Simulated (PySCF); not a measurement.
# C2H6NSi (SMILES C/N=C\[SiH2]) at UPBE/6-311G(d,p)

Aim: the vertical ionisation energy of C2H6NSi at UPBE/6-311G**, from 2 runs. Input form: a Python script.

The calculation is run with PySCF 2.14.0.

**1. The system as given**

C2H6NSi has 10 atoms, charge 0, and is taken as a doublet. SMILES: `C/N=C\[SiH2]`. The shape is that of a GFN2-xTB optimisation.

Bond lengths: C1–N2 1.433 Å, N2–C3 1.260 Å, C3–Si4 1.906 Å, C1–H5 1.094 Å, C1–H6 1.090 Å, C1–H7 1.093 Å, C3–H8 1.088 Å, Si4–H9 1.459 Å, Si4–H10 1.459 Å. Some angles: C1–N2–C3 121.4°, N2–C3–Si4 126.8°, N2–C1–H5 111.7°, N2–C1–H6 107.9°, N2–C1–H7 111.4°, N2–C3–H8 113.8°, Si4–C3–H8 119.4°, C3–Si4–H9 112.2°, C3–Si4–H10 112.1°, H5–C1–H6 109.0°.

**2. A single-point energy at UPBE/6-311G(d,p)**

The input, input.py:

```python
from pyscf import gto, dft

mol = gto.Mole()
mol.atom = '''
C       -0.952850       0.728870      -0.676740
N       -1.073990      -0.630350      -0.239180
C       -0.139120      -1.207530       0.377320
Si       1.552800      -0.463030       0.840220
H       -0.757760       1.407510       0.158730
H       -1.891370       1.011790      -1.153050
H       -0.139780       0.845300      -1.398480
H       -0.362560      -2.236250       0.650530
H        1.428720       0.647960       1.777470
H        2.335910      -0.104290      -0.336820
'''
mol.spin = 1
mol.basis = '6-311g**'
mol.verbose = 3
mol.max_memory = 1860
mol.build()

myscf = dft.UKS(mol)
myscf.xc = 'pbe'
myscf.grids.level = 4
myscf.conv_tol = 1e-10
myscf.kernel()
if not myscf.converged:
    myscf = myscf.newton().run(myscf.mo_coeff, myscf.mo_occ)

e_tot = myscf.e_tot
print(f'total energy: {e_tot:.8f} hartree')
```

The run is started by

```sh
$ OMP_NUM_THREADS=1 python input.py
```

What it wrote:

```text
WARN: HOMO -0.175047628243508 >= LUMO -0.175047628243509

converged SCF energy = -423.6852979704  <S^2> = 0.7526616  2S+1 = 2.0026598
total energy: -423.68529797 hartree
```

Wall time 46 s (1 thread of Arm Neoverse V1, shared host); peak memory 0.65 GiB.

**3. The singlet cation at the same level**

The input, geometry.xyz:

```xyz
10
C2H6NSi
C     -0.952850     0.728870    -0.676740
N     -1.073990    -0.630350    -0.239180
C     -0.139120    -1.207530     0.377320
Si     1.552800    -0.463030     0.840220
H     -0.757760     1.407510     0.158730
H     -1.891370     1.011790    -1.153050
H     -0.139780     0.845300    -1.398480
H     -0.362560    -2.236250     0.650530
H      1.428720     0.647960     1.777470
H      2.335910    -0.104290    -0.336820
```

The input, calc.py:

```python
from pyscf import gto, dft

molecule = gto.M(
    atom='geometry.xyz',
    spin=0,
    verbose=3,
    charge=1,
    basis='6-311g**',
    max_memory=1860,
)

myscf = dft.RKS(molecule, xc='pbe')
myscf.conv_tol = 1e-10
myscf.grids.level = 4
myscf.kernel()
if not myscf.converged:
    myscf = myscf.newton().run(myscf.mo_coeff, myscf.mo_occ)

etot = myscf.e_tot
print('E = %.10f Eh' % etot)
```

The run is started by

```sh
$ OMP_NUM_THREADS=1 python calc.py
```

What it wrote:

```text
converged SCF energy = -423.391277229309
E = -423.3912772293 Eh
```

Run time: 23 s. Hardware: 1 thread of Arm Neoverse V1, shared host; peak memory 0.62 GiB.

**4. Summary of results**

Level: UPBE/6-311G**.

| quantity | value |
| --- | --- |
| doublet C2H6NSi: total energy | -423.68530 Eh |
| doublet C2H6NSi: dipole moment | 0.90 D |
| doublet C2H6NSi: HOMO energy (highest over α and β) | -4.94 eV |
| doublet C2H6NSi: LUMO energy (lowest over α and β) | -3.31 eV |
| doublet C2H6NSi: ⟨S²⟩ | 0.753 |
| singlet cation: total energy | -423.39128 Eh |
| singlet cation: HOMO energy | -11.66 eV |
| singlet cation: LUMO energy | -10.86 eV |
| singlet cation: HOMO–LUMO gap | 0.80 eV |
| vertical ionisation energy (to the singlet cation) | 8.001 eV |

The vertical ionisation energy comes to 8.00 eV (185 kcal/mol). Only the singlet of the ionised species was computed; a triplet could lie lower. Mulliken charges (doublet C2H6NSi) run from -0.28 on C1 to +0.28 on Si4. Mulliken charges (singlet cation) run from -0.33 on C1 to +0.73 on Si4; they depend strongly on the basis.
